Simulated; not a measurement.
**CsSi2: a trial structure relaxed**

The task: take a trial cell of CsSi2 to zero force and stress.

Method: DFT PBE, scalar-relativistic, plane waves, PAW.

2 further runs of the same task are left out: 1 that didn't finish, 1 set aside as unsound or not needed.

### Step 1. The starting structure

Symmetry: P-6m2, No. 187, hexagonal system. The conventional cell has a = 4.578 Å, b = 4.578 Å, c = 4.930 Å, α = 90.00°, β = 90.00°, γ = 120.00°. Around Cs (site symmetry -6m2) lie 6 Si at 2.99 Å. Around Si (site symmetry 3m) lie 2 Si at 2.13 to 2.80 Å and 3 Cs at 2.99 Å.

As a file:

```
Cs Si
1.0
     4.57834    0.00000    0.00000
    -2.28917    3.96496    0.00000
     0.00000    0.00000    4.93011
Cs Si
1 2
Direct
  0.33333 0.66667 0.00000
  0.00000 0.00000 0.28394
  0.00000 0.00000 0.71606
```

A structure generator made this guess: random cell by space group and Wyckoff sites (P-6m2, No. 187). Lengths come from tabulated atomic sizes and are only a guess.

### Step 2. The guess as it stands, on a coarse mesh

input.yaml reads:

```yaml
crystal:
  lattice:
    - [4.5783392, 0.0, 0.0]
    - [-2.2891696, 3.96495805, 0.0]
    - [0.0, 0.0, 4.93010633]
  atoms:
    - { symbol: Cs, position: [0.33333333, 0.66666667, 0.0] }
    - { symbol: Si, position: [0.0, 0.0, 0.28393849] }
    - { symbol: Si, position: [0.0, 0.0, 0.71606151] }
basis:
  ecutwfc: 420
kpoints:
  mp_grid: { grid: [6, 6, 4] }
hamiltonian:
  xc: pbe
scf:
  occupations: { method: gaussian, width: 0.1 }
  lower_state_search: "off"
output:
  forces: true
  stress: true
  eigenvalues: true
```

On the command line:

```sh
$ dft run input.yaml --threads 1 --pin off --max-ram 2048MiB --backend cpu --events-out ev --progress --plain --runs-dir out
```

What it wrote (excerpt; [...] marks lines left out):

```text
Warning: RAYON_NUM_THREADS=1 ignored (pool sized by the plan → 1); use --threads N
[...]
Pseudopotentials: kind: paw
Pseudopotential: Cs, paw, valence charge 9, recommended cutoff 420 eV (normal), Cs.paw
Pseudopotential: Si, paw, valence charge 4, recommended cutoff 420 eV (normal), Si.paw
Functional definition: PBE
[...]
Crystal: 3 atoms, lattice volume = 89.496 Å³
Basis set: ecut = 420 eV, 1751 PW (Γ), exchange–correlation on 64×64×72 points (8 copies of the dense FFT grid, shifted against one another)
Bands: 13, of which v1, the nominal top of the filled ones, is band 9 counted from 1 (8 counted from 0)
Symmetry: 12 space group operations
Space group: P-6m2 (ITA 187), of the structure as read, at distance tolerance 4.5e-5 Å
[...]
SCF converged after 7 iterations
Free energy (F): -6938.001778 eV
[...]
E sigma→0 (E₀):  -6937.991955 eV
Entropy (-TS):   -0.019646 eV (-6.549 meV/atom)
Fermi energy:    5.436322 eV
[...]
--- Forces (eV/Å), atoms counted from 1 ---
  atom   1  Cs    -0.00000000    -0.00000000    -0.00000000
  atom   2  Si    -0.00000000    -0.00000000     0.46864932
  atom   3  Si     0.00000000    -0.00000000    -0.46864932
[...]
--- Stress (GPa, compression-positive) ---
       13.333961       0.000000      -0.000000
        0.000000      13.333961       0.000000
       -0.000000       0.000000       8.646774
  P = ⅓ Tr σ = 11.7716 GPa (117.716 kbar)
--- Band table (eV; the first three rows and the last of 21) ---
  k-point 0: bands = ["-16.1460", "-3.3932", "-3.2689", "-3.1359", "-3.1359", "2.3044", "3.5878", "4.7477", "4.7477", "8.1662", "8.1662", "8.5433", "10.2839"]
[...]
```

It took 2.6 s on 1 thread of Arm Neoverse V2, shared host; peak memory 0.34 GiB.

Read-out: pressure 11.8 GPa, largest force 0.47 eV/Å, gap on this mesh none (metal). A cheap, loose relaxation comes first.

### Step 3. Rough relaxation on the coarse mesh

Edit input.yaml of step 2 so:

```diff
@@ -22 +22,6 @@
   eigenvalues: true
+relax:
+  adjacent_minimum: "off"
+  f_tol: 0.04
+  max_steps: 70
+  cell: { stress_tol: 0.4 }
```

On the command line:

```sh
$ dft run input.yaml --threads 1 --pin off --max-ram 2048MiB --backend cpu --events-out ev --progress --plain --runs-dir out
```

What it wrote:

```text
Warning: RAYON_NUM_THREADS=1 ignored (pool sized by the plan → 1); use --threads N
Engine: dft, aarch64-unknown-linux-gnu
[... 4 set-up lines as earlier in the session ...]
  parameter kappa = 0.804
  parameter beta = 0.06672455060314922
  exchange = pbe_x(kappa = kappa, mu = beta*pi^2/3)
  correlation = pbe_c(beta = beta)
Crystal: 3 atoms, lattice volume = 89.496 Å³
Basis set: ecut = 420 eV, 1751 PW (Γ), exchange–correlation on 64×64×72 points (8 copies of the dense FFT grid, shifted against one another)
Bands: 13, of which v1, the nominal top of the filled ones, is band 9 counted from 1 (8 counted from 0)
[... 2 set-up lines as earlier in the session ...]
k-points: 21 of 144 (time reversal used)
Non-local potential: Cs, projectors of the file, l = 0: 3, l = 1: 2, l = 2: 2, l = 3: 2
Non-local potential: Si, projectors of the file, l = 0: 2, l = 1: 2, l = 2: 2
PAW form: soft (Blöchl's): semilocal exchange-correlation on the pseudo side does not see the compensation charge
PAW one-centre angular grid: Cs, 194 points (default); XC on 64 Gauss nodes
PAW one-centre angular grid: Si, 110 points (default); XC on 64 Gauss nodes
Initial density: superposition of atomic densities (neutral atoms: chi_scale 0, normalization atom), corrected by the library's trained network
Initial wavefunctions: pseudopotential atomic-orbital guess
Functional: x = pbe(κ = 0.804, μ = 0.2195149727645171), c = pbe(β = 0.06672455060314922)
SCF iter   1: F=—  HF=-6937.999799 eV  |F-HF|=—  |Δ(HF+E_count)|=         —  Δρ=3.77e-3  dr2=1.99e-2  ethr=1.77e-3  ⟨swp⟩=6.4  Hψ=1916  notcnv=0
preconditioner: auto → Kerker (q_TF=auto, 2.069 Å⁻¹)  [metal: Δε(μ)=0.017 eV  Ē_g=8.415 eV  σ=0.100 eV  W_gap=0.09  n_scr=20 (ndim 8)  ℏωp=15.2 eV  f_vac=0.000  D(μ)=3.91/eV (n_scr^D=28)]
SCF iter   2: F=—  HF=-6938.000501 eV  |F-HF|=—  |Δ(HF+E_count)|=   7.02e-4  Δρ=2.23e-3  dr2=6.73e-3  ethr=1.17e-4  ⟨swp⟩=1.1  Hψ=453  notcnv=0
SCF iter   3: F=—  HF=-6938.001656 eV  |F-HF|=—  |Δ(HF+E_count)|=   1.16e-3  Δρ=3.84e-4  dr2=3.29e-4  ethr=3.96e-5  ⟨swp⟩=2.6  Hψ=404  notcnv=0
SCF iter   4: F=—  HF=-6938.001775 eV  |F-HF|=—  |Δ(HF+E_count)|=   1.20e-4  Δρ=1.36e-4  dr2=4.90e-5  ethr=1.93e-6  ⟨swp⟩=2.3  Hψ=414  notcnv=0
SCF iter   5: F=—  HF=-6938.001771 eV  |F-HF|=—  |Δ(HF+E_count)|=   4.55e-6  Δρ=5.16e-5  dr2=5.25e-6  ethr=2.88e-7  ⟨swp⟩=2.5  Hψ=415  notcnv=0
SCF iter   6: F=—  HF=-6938.001777 eV  |F-HF|=—  |Δ(HF+E_count)|=   6.33e-6  Δρ=1.06e-5  dr2=1.54e-7  ethr=3.09e-8  ⟨swp⟩=2.0  Hψ=423  notcnv=0
SCF iter   7: F=-6938.001778 eV  HF=-6938.001778 eV  |F-HF|=2.21e-8  |Δ(HF+E_count)|=   4.06e-7  Δρ=3.08e-6  dr2=1.58e-8  ethr=5.88e-10  ⟨swp⟩=7.2  Hψ=1487  notcnv=0
SCF 1 converged in 7 iterations: F = -6938.001778 eV  dr2 = 1.58e-8
relax step   1: F+E_penalty+E_count = -6938.00177764 eV  Δ(F+E_penalty+E_count) = +0.000e0 eV  max|allowed force component| = 4.686e-1 eV/Å  Δτ_max = 0.0000 Å  P = +11.772 GPa  Ω = 89.496 Å³  (7 SCF iters, dr2 threshold 1.00e-7 eV, accepted)
Crystal: 3 atoms, lattice volume = 101.123 Å³
Basis set: ecut = 420 eV, 1961 PW (Γ), exchange–correlation on 64×64×72 points (8 copies of the dense FFT grid, shifted against one another)
Initial density: handed on by an earlier stage of this run
Initial wavefunctions: those handed on with the density
iter 1 solved again at ethr=3.39e-4 eV; its pass at ethr=3.10e-3 eV (dr2=5.77e-2 eV) is discarded
SCF iter   1: F=—  HF=-6938.749665 eV  |F-HF|=—  |Δ(HF+E_count)|=         —  Δρ=4.83e-3  dr2=5.92e-2  ethr=3.39e-4  ⟨swp⟩=1.0  Hψ=2064  notcnv=0
preconditioner: auto → LDOS  [metal: Δε(μ)=0.022 eV  Ē_g=8.300 eV  σ=0.100 eV  W_gap=0.12  n_scr=20 (ndim 8)  ℏωp=14.3 eV  f_vac=0.013  D(μ)=5.06/eV (n_scr^D=52)  β→1.0]
SCF iter   2: F=—  HF=-6938.731024 eV  |F-HF|=—  |Δ(HF+E_count)|=   1.86e-2  Δρ=2.93e-3  dr2=1.20e-2  ethr=3.39e-4  ⟨swp⟩=2.1  Hψ=447  notcnv=0
preconditioner: auto → Kerker (q_TF=auto, 2.027 Å⁻¹)  [metal: Δε(μ)=0.040 eV  Ē_g=8.267 eV  σ=0.100 eV  W_gap=0.22  n_scr=20 (ndim 8)  ℏωp=14.3 eV  f_vac=0.008  D(μ)=4.88/eV (n_scr^D=52)  β→0.5]
SCF iter   3: F=—  HF=-6938.732075 eV  |F-HF|=—  |Δ(HF+E_count)|=   1.05e-3  Δρ=1.16e-3  dr2=2.36e-3  ethr=7.05e-5  ⟨swp⟩=2.3  Hψ=394  notcnv=0
SCF iter   4: F=—  HF=-6938.732007 eV  |F-HF|=—  |Δ(HF+E_count)|=   6.79e-5  Δρ=2.08e-4  dr2=9.17e-5  ethr=1.39e-5  ⟨swp⟩=2.2  Hψ=368  notcnv=0
SCF iter   5: F=—  HF=-6938.732033 eV  |F-HF|=—  |Δ(HF+E_count)|=   2.59e-5  Δρ=5.45e-5  dr2=5.49e-6  ethr=5.40e-7  ⟨swp⟩=2.5  Hψ=457  notcnv=0
SCF iter   6: F=—  HF=-6938.732041 eV  |F-HF|=—  |Δ(HF+E_count)|=   8.41e-6  Δρ=1.60e-5  dr2=5.03e-7  ethr=3.23e-8  ⟨swp⟩=2.0  Hψ=414  notcnv=0
SCF iter   7: F=-6938.732043 eV  HF=-6938.732043 eV  |F-HF|=9.59e-8  |Δ(HF+E_count)|=   1.46e-6  Δρ=5.04e-6  dr2=4.81e-8  ethr=1.76e-9  ⟨swp⟩=6.8  Hψ=1524  notcnv=0
SCF 2 converged in 7 iterations: F = -6938.732043 eV  dr2 = 4.81e-8
relax step   2: F+E_penalty+E_count = -6938.73204298 eV  Δ(F+E_penalty+E_count) = -7.303e-1 eV  max|allowed force component| = 1.878e-1 eV/Å  Δτ_max = 0.0268 Å  P = +7.216 GPa  Ω = 101.123 Å³  energy of the carried Pulay correction = -6.300e-4 eV  (7 SCF iters, dr2 threshold 3.00e-7 eV, accepted)
Crystal: 3 atoms, lattice volume = 112.426 Å³
Basis set: ecut = 420 eV, 2195 PW (Γ), exchange–correlation on 64×64×72 points (8 copies of the dense FFT grid, shifted against one another)
iter 1 solved again at ethr=3.46e-4 eV; its pass at ethr=3.10e-3 eV (dr2=5.89e-2 eV) is discarded
SCF iter   1: F=—  HF=-6939.222089 eV  |F-HF|=—  |Δ(HF+E_count)|=         —  Δρ=4.65e-3  dr2=5.99e-2  ethr=3.46e-4  ⟨swp⟩=2.0  Hψ=2094  notcnv=0
preconditioner: auto → LDOS  [metal: Δε(μ)=0.028 eV  Ē_g=8.202 eV  σ=0.100 eV  W_gap=0.15  n_scr=20 (ndim 8)  ℏωp=13.6 eV  f_vac=0.030  D(μ)=6.07/eV (n_scr^D=58)  β→1.0]
SCF iter   2: F=—  HF=-6939.203828 eV  |F-HF|=—  |Δ(HF+E_count)|=   1.83e-2  Δρ=3.00e-3  dr2=1.18e-2  ethr=3.46e-4  ⟨swp⟩=2.3  Hψ=445  notcnv=0
SCF iter   3: F=—  HF=-6939.207441 eV  |F-HF|=—  |Δ(HF+E_count)|=   3.61e-3  Δρ=1.03e-3  dr2=2.67e-3  ethr=6.96e-5  ⟨swp⟩=2.0  Hψ=340  notcnv=0
SCF iter   4: F=—  HF=-6939.207293 eV  |F-HF|=—  |Δ(HF+E_count)|=   1.48e-4  Δρ=3.35e-4  dr2=3.25e-4  ethr=1.57e-5  ⟨swp⟩=2.5  Hψ=374  notcnv=0
SCF iter   5: F=—  HF=-6939.207242 eV  |F-HF|=—  |Δ(HF+E_count)|=   5.18e-5  Δρ=8.97e-5  dr2=1.85e-5  ethr=1.91e-6  ⟨swp⟩=2.2  Hψ=392  notcnv=0
SCF iter   6: F=—  HF=-6939.207258 eV  |F-HF|=—  |Δ(HF+E_count)|=   1.65e-5  Δρ=3.93e-5  dr2=1.78e-6  ethr=1.09e-7  ⟨swp⟩=2.3  Hψ=436  notcnv=0
SCF iter   7: F=-6939.207258 eV  HF=-6939.207258 eV  |F-HF|=2.24e-8  |Δ(HF+E_count)|=   6.94e-8  Δρ=2.17e-5  dr2=2.77e-7  ethr=1.76e-9  ⟨swp⟩=7.0  Hψ=1528  notcnv=0
SCF 3 converged in 7 iterations: F = -6939.207258 eV  dr2 = 2.77e-7
relax step   3: F+E_penalty+E_count = -6939.20725817 eV  Δ(F+E_penalty+E_count) = -4.752e-1 eV  max|allowed force component| = 5.987e-2 eV/Å  Δτ_max = 0.0122 Å  P = +4.359 GPa  Ω = 112.426 Å³  energy of the carried Pulay correction = -1.173e-3 eV  (7 SCF iters, dr2 threshold 3.00e-7 eV, accepted)
[... from here on, the SCF cycles and remarks between the steps are left out ...]
relax step   4: F+E_penalty+E_count = -6939.52999093 eV  Δ(F+E_penalty+E_count) = -3.227e-1 eV  max|allowed force component| = 3.688e-2 eV/Å  Δτ_max = 0.0033 Å  P = +2.496 GPa  Ω = 122.303 Å³  energy of the carried Pulay correction = -1.602e-3 eV  (8 SCF iters, dr2 threshold 3.00e-7 eV, accepted)
relax step   5: F+E_penalty+E_count = -6939.80591554 eV  Δ(F+E_penalty+E_count) = -2.759e-1 eV  max|allowed force component| = 1.293e-1 eV/Å  Δτ_max = 0.0302 Å  P = +1.686 GPa  Ω = 129.069 Å³  energy of the carried Pulay correction = -1.873e-3 eV  (7 SCF iters, dr2 threshold 3.00e-7 eV, accepted)
relax step   6: F+E_penalty+E_count = -6940.03352988 eV  Δ(F+E_penalty+E_count) = -2.276e-1 eV  max|allowed force component| = 8.504e-1 eV/Å  Δτ_max = 0.0437 Å  P = +0.252 GPa  Ω = 134.909 Å³  energy of the carried Pulay correction = -2.095e-3 eV  (6 SCF iters, dr2 threshold 3.00e-7 eV, accepted)
relax step   7: F+E_penalty+E_count = -6940.44405942 eV  Δ(F+E_penalty+E_count) = -4.105e-1 eV  max|allowed force component| = 1.521e-1 eV/Å  Δτ_max = 0.0971 Å  P = -0.100 GPa  Ω = 134.970 Å³  energy of the carried Pulay correction = -2.097e-3 eV  (7 SCF iters, dr2 threshold 3.00e-7 eV, accepted)
relax step   8: F+E_penalty+E_count = -6940.43791698 eV  Δ(F+E_penalty+E_count) = +6.142e-3 eV  max|allowed force component| = 8.199e-2 eV/Å  Δτ_max = 0.0100 Å  P = +2.663 GPa  Ω = 132.721 Å³  energy of the carried Pulay correction = -2.013e-3 eV  (6 SCF iters, dr2 threshold 3.00e-7 eV, rejected (line search))
relax step   9: F+E_penalty+E_count = -6940.52021764 eV  Δ(F+E_penalty+E_count) = -7.616e-2 eV  max|allowed force component| = 5.964e-2 eV/Å  Δτ_max = 0.0051 Å  P = +0.439 GPa  Ω = 137.530 Å³  energy of the carried Pulay correction = -2.190e-3 eV  (7 SCF iters, accepted)
relax step  10: F+E_penalty+E_count = -6940.53917763 eV  Δ(F+E_penalty+E_count) = -1.896e-2 eV  max|allowed force component| = 4.126e-2 eV/Å  Δτ_max = 0.0011 Å  P = +0.109 GPa  Ω = 142.669 Å³  energy of the carried Pulay correction = -2.372e-3 eV  (4 SCF iters, dr2 threshold 3.00e-7 eV, accepted)
relax step  11: F+E_penalty+E_count = -6940.54098522 eV  Δ(F+E_penalty+E_count) = -1.808e-3 eV  max|allowed force component| = 1.193e-3 eV/Å  Δτ_max = 0.0010 Å  P = +0.006 GPa  Ω = 144.766 Å³  energy of the carried Pulay correction = -2.444e-3 eV  (5 SCF iters, dr2 threshold 1.06e-7 eV, accepted)
relax step  12: F+E_penalty+E_count = -6940.63170248 eV  Δ(F+E_penalty+E_count) = -9.072e-2 eV  max|allowed force component| = 7.052e-3 eV/Å  Δτ_max = 0.0000 Å  P = +0.381 GPa  Ω = 144.766 Å³  stress off target by 5.70e-1 GPa  SCF on the basis re-selected at this cell (its energy is not comparable with the rows above)  (6 SCF iters)
relax step  13: F+E_penalty+E_count = -6940.64324466 eV  Δ(F+E_penalty+E_count) = -1.154e-2 eV  max|allowed force component| = 4.780e-2 eV/Å  Δτ_max = 0.0034 Å  P = +0.022 GPa  Ω = 151.395 Å³  energy of the carried Pulay correction = -2.789e-4 eV  (5 SCF iters, dr2 threshold 3.00e-7 eV, accepted)
relax step  14: F+E_penalty+E_count = -6940.64337475 eV  Δ(F+E_penalty+E_count) = -1.301e-4 eV  max|allowed force component| = 1.383e-2 eV/Å  Δτ_max = 0.0030 Å  P = +0.002 GPa  Ω = 151.967 Å³  energy of the carried Pulay correction = -3.095e-4 eV  (5 SCF iters, dr2 threshold 1.43e-7 eV, accepted)
iter 1 solved again at ethr=1.43e-7 eV; its pass at ethr=3.10e-3 eV (dr2=2.43e-5 eV) is discarded
SCF iter   1: F=—  HF=-6940.643759 eV  |F-HF|=—  |Δ(HF+E_count)|=         —  Δρ=1.56e-5  dr2=3.70e-8  ethr=1.43e-7  ⟨swp⟩=3.1  Hψ=2839  notcnv=0
preconditioner: auto → LDOS  [metal: Δε(μ)=0.039 eV  Ē_g=8.635 eV  σ=0.100 eV  W_gap=0.22  n_scr=20 (ndim 8)  ℏωp=11.7 eV  f_vac=0.155  D(μ)=2.18/eV (n_scr^D=8)  β→1.0]
SCF iter   2: F=—  HF=-6940.643703 eV  |F-HF|=—  |Δ(HF+E_count)|=   5.57e-5  Δρ=2.22e-6  dr2=6.17e-9  ethr=2.18e-10  ⟨swp⟩=3.4  Hψ=609  notcnv=0
SCF iter   3: F=-6940.643703 eV  HF=-6940.643703 eV  |F-HF|=1.82e-10  |Δ(HF+E_count)|=   1.37e-8  Δρ=6.86e-7  dr2=1.62e-9  ethr=1.13e-11  ⟨swp⟩=7.6  Hψ=1519  notcnv=0
SCF 15 converged in 3 iterations: F = -6940.643703 eV  dr2 = 1.62e-9
relax step  15: F+E_penalty+E_count = -6940.64370286 eV  Δ(F+E_penalty+E_count) = -3.281e-4 eV  max|allowed force component| = 1.375e-2 eV/Å  Δτ_max = 0.0000 Å  P = +0.002 GPa  Ω = 151.967 Å³  stress off target by 9.62e-3 GPa  SCF on the basis re-selected at this cell (its energy is not comparable with the rows above)  (3 SCF iters)
basis re-selected at this cell: Δ(F+E_penalty+E_count) = -3.281e-4 eV, ΔP = +0.000 GPa vs the last step (what re-selecting the basis moved, of the pressure what is left beyond the Pulay correction that the steps carried, after the strain that the cell walked since its last selection, with what the two solves' SCF thresholds leave and, on support functions, any second-order correction that the steps lacked; it is no measure of the basis error at this ecutwfc). This SCF's stress stands 9.62e-3 GPa from its target on what of the cell is left free (relax.cell.stress_tol is 4.00e-1 GPa) and its largest allowed force component is 1.38e-2 eV/Å (relax.f_tol is 4.00e-2 eV/Å): within both
SCF converged after 3 iterations
Free energy (F): -6940.643703 eV
Harris-Foulkes:  -6940.643703 eV  (|F-HF|=1.82e-10)
Internal energy: -6940.632789 eV  (E = F + TS)
E sigma→0 (E₀):  -6940.638246 eV
Entropy (-TS):   -0.010914 eV (-3.638 meV/atom)
Fermi energy:    1.919837 eV
--- Per-component energies (eV) ---
  E_band       = -98.580995
  E_kinetic    = 218.162111
  E_local      = -515.859515  (includes V_loc(G=0)·N_el)
  E_nonlocal   = 82.603488
  E_hartree    = 178.838806
  E_xc         = -282.044295
  E_vxc        = -216.197882  (∫ρ·V_xc dr)
  E_paw        = -6091.552143  (= ΣΔE_a)
  E_vpaw       = -24.966893  (= ΣTr[D̂ρ^β])
  E_aug_tail   = 0.000013  (compensation charges beyond the density's cutoff)
  E_ewald      = -530.781252
  E_smearing   = -0.010914  (= −TS)
  E_closure    = 0.000000  (closes the sum)
  Σ components = -6940.643703   (vs F -6940.643703, Δ=0.00e0)
--- Forces (eV/Å), atoms counted from 1 ---
  atom   1  Cs     0.00000000    -0.00000000     0.00000000
  atom   2  Si     0.00000000     0.00000000    -0.01375040
  atom   3  Si     0.00000000     0.00000000     0.01375040
  max |Σ_I F_I| component: 1.39e-17 eV/Å
--- Stress (GPa, compression-positive) ---
       -0.001337       0.000000       0.000000
       -0.000000      -0.001337      -0.000000
        0.000000       0.000000       0.009617
  P = ⅓ Tr σ = 0.0023 GPa (0.023 kbar)
--- Band table (eV; the first three rows and the last of 21) ---
  k-point 0: bands = ["-20.1402", "-7.4937", "-6.9718", "-6.9718", "-6.8339", "-1.5179", "0.2285", "0.2285", "0.6795", "3.6384", "5.6539", "6.0284", "6.0284"]
  k-point 1: bands = ["-20.1256", "-7.2097", "-6.9416", "-6.9416", "-6.8979", "-3.5703", "0.6348", "0.6348", "3.3585", "3.8403", "3.8403", "4.3271", "6.3462"]
  k-point 2: bands = ["-20.1108", "-7.3271", "-6.9109", "-6.9109", "-5.6775", "-5.6749", "1.8275", "1.8275", "1.8700", "1.8700", "5.4401", "5.6356", "5.8258"]
  k-point 20: bands = ["-20.1098", "-7.2710", "-7.1168", "-6.9368", "-5.7632", "-5.3706", "1.4904", "1.7250", "1.8905", "2.1329", "5.2995", "5.9135", "6.9337"]
--- Relaxed structure (13 steps of the walk, 12 accepted, 2 SCFs on fresh bases) ---
  F+E_penalty+E_count = -6940.64370286 eV   max|allowed force component| = 1.375e-2 eV/Å   (the final SCF, on the basis selected at the relaxed cell)
  cell:  # Å, volume = 151.9672 Å³
    - [6.28190890016086, 3.416878927345469e-33, -2.3215434477844696e-17]
    - [-3.14095445008043, 5.440292691798867, 1.1607717238922348e-17]
    - [-2.4999143911310327e-17, 5.306838007449938e-34, 4.4466800287835895]
  atoms:
    - { symbol: Cs, position: [0.3333333333333333, 0.6666666666666666, 9.496833798479863e-35] }
    - { symbol: Si, position: [6.224849619595149e-17, -8.635067971604496e-17, 0.25535994720963234] }
    - { symbol: Si, position: [6.110961774319716e-17, -8.635067971604496e-17, 0.7446400527903677] }
```

It took 48 s on 1 thread of Arm Neoverse V2, shared host; peak memory 0.36 GiB.

Step by step:

| step | E - E(step 1) (eV/cell) | largest force component (eV/Å) | pressure (GPa) | volume (Å³) |
| --- | --- | --- | --- | --- |
| 1 | 0.0000 | 0.4686 | 11.77 | 89.50 |
| 2 | -0.7303 | 0.1878 | 7.22 | 101.12 |
| 3 | -1.2055 | 0.0599 | 4.36 | 112.43 |
| 4 | -1.5282 | 0.0369 | 2.50 | 122.30 |
| 5 | -1.8041 | 0.1293 | 1.69 | 129.07 |
| 6 | -2.0318 | 0.8504 | 0.25 | 134.91 |
| 7 | -2.4423 | 0.1521 | -0.10 | 134.97 |
| 8 | -2.4361 | 0.0820 | 2.66 | 132.72 |
| 9 | -2.5184 | 0.0596 | 0.44 | 137.53 |
| 10 | -2.5374 | 0.0413 | 0.11 | 142.67 |
| 11 | -2.5392 | 0.0012 | 0.01 | 144.77 |
| 12 | -2.6299 | 0.0071 | 0.38 | 144.77 |
| 13 | -2.6415 | 0.0478 | 0.02 | 151.40 |
| 14 | -2.6416 | 0.0138 | 0.00 | 151.97 |
| 15 | -2.6419 | 0.0138 | 0.00 | 151.97 |

Step 1 is the start. Steps 12, 15 each repeat the geometry before them on a plane-wave basis chosen anew, so the energy can jump there without any move. Step 8 was tried and not accepted.

|  | before | after | change |
| --- | --- | --- | --- |
| a (Å) | 4.578 | 6.282 | +37.2 % |
| b (Å) | 4.578 | 6.282 | +37.2 % |
| c (Å) | 4.930 | 4.447 | -9.8 % |
| volume (Å³/atom) | 29.83 | 50.66 | +69.8 % |
| shortest distance (Å) | 2.130 | 2.176 | +2.1 % |
| space group (0.01 Å) | P-6m2 | P-6m2 | same |

Forces and stress were held to the start's 12 operations: a distortion of lower symmetry was not tested.

[end of part 1 of 4]
